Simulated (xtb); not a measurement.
# GFN1-xTB run of CH5SSb (SbH2(SMe))

Wanted: an optimisation with harmonic vibrations of CH5SSb (SbH2(SMe)). 

The calculation is run with xtb 6.7.1.

4 further runs of the same task are left out: 4 set aside as unsound or not needed.

## (1) Starting point

CH5SSb: 8 atoms, total charge 0, spin state singlet. As SMILES, `[H][Sb]([H])[S]C`. The run starts from this shape.

Bond lengths: Sb1–S4 2.417 Å, S4–C5 1.823 Å, Sb1–H2 1.701 Å, Sb1–H3 1.695 Å, C5–H6 1.085 Å, C5–H7 1.193 Å, C5–H8 1.086 Å. Angles: Sb1–S4–C5 100.7°, H2–Sb1–S4 92.1°, H3–Sb1–S4 91.0°, S4–C5–H6 110.3°, S4–C5–H7 106.1°, S4–C5–H8 110.2°, H2–Sb1–H3 88.2°, H6–C5–H7 109.6°, H6–C5–H8 110.8°, H7–C5–H8 109.7°.

## (2) An optimisation with harmonic vibrations at GFN1-xTB

The input, struc.sdf:

```

     RDKit          3D

  8  7  0  0  0  0  0  0  0  0999 V2000
    0.8780    1.7180    0.2870 Sb  0  0  0  0  0  3  0  0  0  0  0  0
    2.2558    1.6778   -0.7089 H   0  0  0  0  0  0  0  0  0  0  0  0
    0.2103    2.8599   -0.7736 H   0  0  0  0  0  0  0  0  0  0  0  0
   -0.1646   -0.0884   -0.9337 S   0  0  0  0  0  0  0  0  0  0  0  0
   -0.6252   -1.1998    0.4365 C   0  0  0  0  0  0  0  0  0  0  0  0
    0.2615   -1.5249    0.9715 H   0  0  0  0  0  0  0  0  0  0  0  0
   -1.1576   -2.1417   -0.0654 H   0  0  0  0  0  0  0  0  0  0  0  0
   -1.3194   -0.7016    1.1060 H   0  0  0  0  0  0  0  0  0  0  0  0
  2  1  1  0
  3  1  1  0
  4  1  1  0
  5  4  1  0
  6  5  1  0
  7  5  1  0
  8  5  1  0
M  END
$$$$
```

The run is started by

```sh
$ xtb struc.sdf --ohess normal --wbo --gfn 1 --uhf 0 --parallel 1 > xtb.out
```

What it wrote:

```text
* xtb version 6.7.1
[...]
          :  # basis functions                  34          :
[...]
          :  # electrons                        20          :
[...]
          :  Hamiltonian                  GFN1-xTB          :
[...]
          :  net charge                          0          :
          :  unpaired electrons                  0          :
[...]
   *** convergence criteria satisfied after 9 iterations ***
[...]
   *** GEOMETRY OPTIMIZATION CONVERGED AFTER 11 ITERATIONS ***
[...]
   *** convergence criteria satisfied after 3 iterations ***
[...]
         ::                     SUMMARY                     ::
         :::::::::::::::::::::::::::::::::::::::::::::::::::::
         :: total energy             -11.047865210465 Eh    ::
         :: gradient norm              0.000374698992 Eh/a0 ::
         :: HOMO-LUMO gap              4.966581207066 eV    ::
         ::.................................................::
         :: SCC energy               -11.116062685691 Eh    ::
         :: -> electrostatic           0.012025413484 Eh    ::
         :: repulsion energy           0.070888306864 Eh    ::
         :: dispersion energy         -0.002690831638 Eh    ::
         :: halogen bond corr.         0.000000000000 Eh    ::
         :: add. restraining           0.000000000000 Eh    ::
         :: total charge               0.000000000000 e     ::
         :::::::::::::::::::::::::::::::::::::::::::::::::::::
[...]
        10        2.0000           -0.3977032             -10.8221 (HOMO)
        11                         -0.2151846              -5.8555 (LUMO)
[...]
     #   Z sym  total        # sym  WBO       # sym  WBO       # sym  WBO
 ---------------------------------------------------------------------------
     1  51 Sb   3.196 --     4 S    1.237     3 H    0.977     2 H    0.976
     2   1 H    0.998 --     1 Sb   0.976
     3   1 H    0.998 --     1 Sb   0.977
     4  16 S    2.263 --     1 Sb   1.237     5 C    0.978
     5   6 C    3.986 --     6 H    1.003     8 H    1.003     7 H    0.990
                             4 S    0.978
     6   1 H    1.014 --     5 C    1.003
     7   1 H    1.015 --     5 C    0.990
     8   1 H    1.014 --     5 C    1.003
 ---------------------------------------------------------------------------
[...]
 projected vibrational frequencies (cm⁻¹)
eigval :       -0.00    -0.00    -0.00    -0.00     0.00     0.00
eigval :      -79.85    60.23   141.22   398.28   603.68   621.80
eigval :      766.60   904.10   958.74   962.46  1331.16  1461.75
eigval :     1464.21  1854.93  1903.88  3060.44  3101.05  3106.11
 reduced masses (amu)
   1: 20.24   2: 29.91   3:107.20   4: 94.71   5:103.06   6: 30.51   7:  3.62   8:  2.74
Molecule has no symmetry elements
It seems to be the C1 point group
[...]
          | TOTAL ENERGY              -11.047865210465 Eh   |
          | TOTAL ENTHALPY            -10.990031941242 Eh   |
          | TOTAL FREE ENERGY         -11.026542202681 Eh   |
          | GRADIENT NORM               0.000374697462 Eh/α |
[...]
```

Standard error:

```text
normal termination of xtb
```

It also wrote vibspectrum:

```text
$vibrational spectrum
#  mode     symmetry     wave number   IR intensity    selection rules
#                         cm**(-1)      (km*mol⁻¹)        IR
     1                      -0.00         0.00000          -
     2                      -0.00         0.00000          -
     3                      -0.00         0.00000          -
     4                      -0.00         0.00000          -
     5                       0.00         0.00000          -
     6                       0.00         0.00000          -
     7        a            -79.85        20.29733         YES
     8        a             60.23         0.02316         YES
     9        a            141.22         1.38889         YES
    10        a            398.28        21.90288         YES
    11        a            603.68         3.01107         YES
    12        a            621.80       120.87081         YES
    13        a            766.60        22.15310         YES
    14        a            904.10       142.28431         YES
    15        a            958.74         7.85316         YES
    16        a            962.46        10.28981         YES
    17        a           1331.16         0.88434         YES
    18        a           1461.75         8.10755         YES
    19        a           1464.21         9.35781         YES
    20        a           1854.93       760.89531         YES
    21        a           1903.88       810.13476         YES
    22        a           3060.44        30.25586         YES
    23        a           3101.05        14.17227         YES
    24        a           3106.11         8.03223         YES
$end
```

Wall time 0.35 s (1 thread of Intel Xeon 6975P-C (Granite Rapids), shared host).

## (3) Results

At GFN1-xTB:

| quantity | value |
| --- | --- |
| total energy at the end | -11.04787 Eh |
| dipole moment | 3.61 D |
| HOMO energy | -10.82 eV |
| LUMO energy | -5.86 eV |
| HOMO–LUMO gap | 4.97 eV |
| dispersion energy | -7.06 kJ/mol |
| lowest harmonic wavenumber | 80i cm⁻¹ (imaginary) |
| highest harmonic wavenumber | 3106 cm⁻¹ |

At the final geometry: Bond lengths: Sb1–S4 2.389 Å, S4–C5 1.816 Å, Sb1–H2 1.701 Å, Sb1–H3 1.697 Å, C5–H6 1.086 Å, C5–H7 1.087 Å, C5–H8 1.086 Å. Angles: Sb1–S4–C5 102.8°, H2–Sb1–S4 93.9°, H3–Sb1–S4 91.9°, S4–C5–H6 111.9°, S4–C5–H7 105.8°, S4–C5–H8 111.7°, H2–Sb1–H3 87.8°, H6–C5–H7 108.9°, H6–C5–H8 109.4°, H7–C5–H8 108.9°. 1 mode is imaginary (lowest 80i cm⁻¹): a first-order saddle point. Mulliken charges run from -0.16 on S4 to +0.25 on Sb1.
